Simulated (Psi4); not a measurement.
**InCl (SMILES [Cl][In]) at revPBE/def2-TZVPPD (core potential)**

What is the vertical ionisation energy of InCl at revPBE/def2-TZVPPD (core potential)? 

The results are computed with Psi4 1.11.

2 further runs of the same task are left out: 1 that didn't finish, 1 set aside as unsound or not needed.

**1. The system as given**

InCl: 2 atoms, total charge 0, spin state singlet. SMILES: `[Cl][In]`. Geometry: relaxed at PBE0-D4/def2-TZVP.

Bond lengths: Cl1–In2 2.414 Å.

**2. Energy and gradient at revPBE/def2-TZVPPD (core potential)**

Input file calc.py:

```python
import psi4

psi4.set_memory(2200000000)
psi4.set_num_threads(1)
psi4.core.set_output_file('psi4.out', False)

geom = psi4.geometry("""
Cl     0.00000000     0.00000000    -0.02632388
In     0.00000000     0.00000000     4.53456791
units au
symmetry c1
no_reorient
no_com
""")

psi4.set_options({
    'basis': 'def2-TZVPPD',
    'reference': 'rks',
    'puream': True,
    'e_convergence': 1e-09,
    'd_convergence': 1e-08,
    'scf_type': 'pk',
    'dft_radial_points': 99,
    'dft_spherical_points': 590,
})

energy_value, wavefunction = psi4.gradient("REVPBE", molecule=geom, return_wfn=True)
psi4.oeprop(wavefunction, "MAYER_INDICES", "DIPOLE", "QUADRUPOLE")
print('gradient / Eh bohr^-1')
print(energy_value.np.round(6))
print(f'energy = {wavefunction.energy():.10f} Eh')
```

Started as:

```
$ python calc.py
```

psi4.out:

```text
[...]
    !!!  WARNING: ECP capability is in beta. Please check occupations closely.  !!!
[...]
  Running in c1 symmetry.
[...]
  Nuclear repulsion =   78.274165763533730
[...]
  Multiplicity = 1
[...]
  Nalpha       = 19
  Nbeta        = 19
[...]
    Number of basis functions: 107
[...]
   @RKS iter   1:  -650.16979518294818   -6.32861e-01   7.02652e-03 ADIIS/DIIS
[...]
   @RKS iter  11:  -650.40314886239537   -1.46656e-11   6.40852e-09 DIIS
[...]
    Orbital Energies [Eh]
    ---------------------
    Doubly Occupied:
       1A   -100.627830     2A     -9.129446     3A     -6.941911
       4A     -6.939563     5A     -6.939563     6A     -4.489356
       7A     -2.931750     8A     -2.931750     9A     -2.924400
      10A     -0.715948    11A     -0.696069    12A     -0.696069
      13A     -0.690219    14A     -0.690219    15A     -0.665405
      16A     -0.345915    17A     -0.255198    18A     -0.255198
      19A     -0.231046
[...]
  @RKS Final Energy:  -650.40314886239537
   => Energetics <=
    Nuclear Repulsion Energy =             78.2741657635337305
    One-Electron Energy =               -1127.3769350597858647
    Two-Electron Energy =                 443.6483711611249987
    DFT Exchange-Correlation Energy =     -44.9487507272682478
    Empirical Dispersion Energy =           0.0000000000000000
    VV10 Nonlocal Energy =                  0.0000000000000000
    Total Energy =                       -650.4031488623953692
[...]
  -Total Gradient:
     Atom            X                  Y                   Z
    ------   -----------------  -----------------  -----------------
       1        0.000000000174     0.000000000243     0.007564230670
       2       -0.000000000175    -0.000000000243    -0.007558444231
[...]
 Multipole Moments:
 ------------------------------------------------------------------------------------
     Multipole            Electronic (a.u.)      Nuclear  (a.u.)        Total (a.u.)
 ------------------------------------------------------------------------------------
 L = 1.  Multiply by 2.5417464519 to convert [e a0] to [Debye]
 Dipole X            :         -0.0000000            0.0000000           -0.0000000
 Dipole Y            :         -0.0000000            0.0000000           -0.0000000
 Dipole Z            :        -93.4301336           94.7784201            1.3482866
 Magnitude           :                                                    1.3482866
 L = 2.  Multiply by 1.3450342976 to convert [e a0^2] to [Debye ang]
 Quadrupole XX       :        -25.3227071            0.0000000          -25.3227071
 Quadrupole XY       :         -0.0000000            0.0000000           -0.0000000
[...]
```

The script printed:

```text
gradient / Eh bohr^-1
[[ 0.        0.        0.007564]
 [-0.       -0.       -0.007558]]
energy = -650.4031488624 Eh
```

It took 14 s on 1 thread of Intel Xeon 6975P-C (Granite Rapids), shared host; peak memory 0.75 GiB.

**3. The doublet cation: the energy at U-revPBE/def2-TZVPPD (core potential)**

Input file clin.dat:

```
memory 2200 mb

molecule mol {
  1 2
  Cl     0.000000     0.000000    -0.013930
  In     0.000000     0.000000     2.399590
  units angstrom
  symmetry c1
}

set {
  basis                def2-TZVPPD
  reference            uks
  puream               true
  e_convergence        1e-09
  d_convergence        1e-08
  scf_type             pk
  dft_radial_points    99
  dft_spherical_points 590
  maxiter              100
}

energy_value, wavefunction = energy("revpbe", return_wfn=True)
oeprop(wavefunction, "MULLIKEN_CHARGES", "DIPOLE", "WIBERG_LOWDIN_INDICES")
print_variables()
```

Started as:

```
$ psi4 -n 1 clin.dat clin.out
```

clin.out:

```text
[...]
    !!!  WARNING: ECP capability is in beta. Please check occupations closely.  !!!
[...]
  Running in c1 symmetry.
[...]
  Nuclear repulsion =   78.274165620831809
[...]
  Multiplicity = 2
[...]
  Nalpha       = 19
  Nbeta        = 18
[...]
    Number of basis functions: 107
[...]
   @UKS iter   1:  -649.90738308675418   -3.68312e-01   5.95870e-03 DIIS/ADIIS
[...]
   @UKS iter  12:  -650.05851545361554   -1.25056e-12   5.46174e-09 DIIS
[...]
   @S^2 Observed:                7.538937368E-01
[...]
    Orbital Energies [Eh]
    ---------------------
    Alpha Occupied:
       1A   -100.902687     2A     -9.401028     3A     -7.222477
       4A     -7.208117     5A     -7.208117     6A     -4.768982
       7A     -3.210754     8A     -3.210754     9A     -3.206324
      10A     -0.991640    11A     -0.973611    12A     -0.973611
      13A     -0.971045    14A     -0.971045    15A     -0.936041
      16A     -0.608837    17A     -0.498512    18A     -0.497659
      19A     -0.497659
    Alpha Virtual:
      20A     -0.313823    21A     -0.313823    22A     -0.242645
      23A     -0.148612    24A     -0.107649    25A     -0.107649
[...]
  @UKS Final Energy:  -650.05851545361554
   => Energetics <=
    Nuclear Repulsion Energy =             78.2741656208318091
    One-Electron Energy =               -1117.1387206627236992
    Two-Electron Energy =                 433.4951706733339734
    DFT Exchange-Correlation Energy =     -44.6891310850576389
    Empirical Dispersion Energy =           0.0000000000000000
    VV10 Nonlocal Energy =                  0.0000000000000000
    Total Energy =                       -650.0585154536155414
[...]
 Multipole Moments:
 ------------------------------------------------------------------------------------
     Multipole            Electronic (a.u.)      Nuclear  (a.u.)        Total (a.u.)
 ------------------------------------------------------------------------------------
 L = 1.  Multiply by 2.5417464519 to convert [e a0] to [Debye]
 Dipole X            :         -0.0000007            0.0000000           -0.0000007
 Dipole Y            :         -0.0000008            0.0000000           -0.0000008
 Dipole Z            :         38.1866210          -37.0969316            1.0896894
 Magnitude           :                                                    1.0896894
[...]
  Mulliken Charges: (a.u.)
   Center  Symbol    Alpha    Beta     Spin     Total
       1    CL     8.77330  8.32467  0.44864 -0.09797
       2    IN    10.22670  9.67533  0.55136  1.09797
   Total alpha = 19.00000, Total beta = 18.00000, Total charge =  1.00000
  Wiberg Bond Indices using Orthogonal Lowdin Orbitals:
  Total Bond Index:
  Irrep: 1 Size: 2 x 2
                 1                   2
[...]
```

Run time: 8.7 s. Hardware: 1 thread of Intel Xeon 6975P-C (Granite Rapids), shared host; peak memory 0.76 GiB.

**4. Results**

Level: revPBE/def2-TZVPPD (core potential).

| quantity | value |
| --- | --- |
| singlet InCl: total energy | -650.40315 Eh |
| singlet InCl: dipole moment | 3.43 D |
| singlet InCl: HOMO energy | -6.29 eV |
| singlet InCl: LUMO energy | -2.39 eV |
| singlet InCl: HOMO–LUMO gap | 3.89 eV |
| singlet InCl: largest force on an atom | 0.389 eV/Å |
| doublet cation: total energy | -650.05852 Eh |
| doublet cation: HOMO energy (highest over α and β) | -13.36 eV |
| doublet cation: LUMO energy (lowest over α and β) | -12.53 eV |
| doublet cation: ⟨S²⟩ | 0.754 |
| vertical ionisation energy (to the doublet cation) | 9.378 eV |

What this shows: Removing an electron at fixed nuclei costs 9.38 eV (905 kJ/mol). The largest force (singlet InCl) is 0.39 eV/Å: the shape isn't a stationary point for this species at this level. The negative HOMO energy of the first species, 6.29 eV, lies 3.09 eV below that difference.
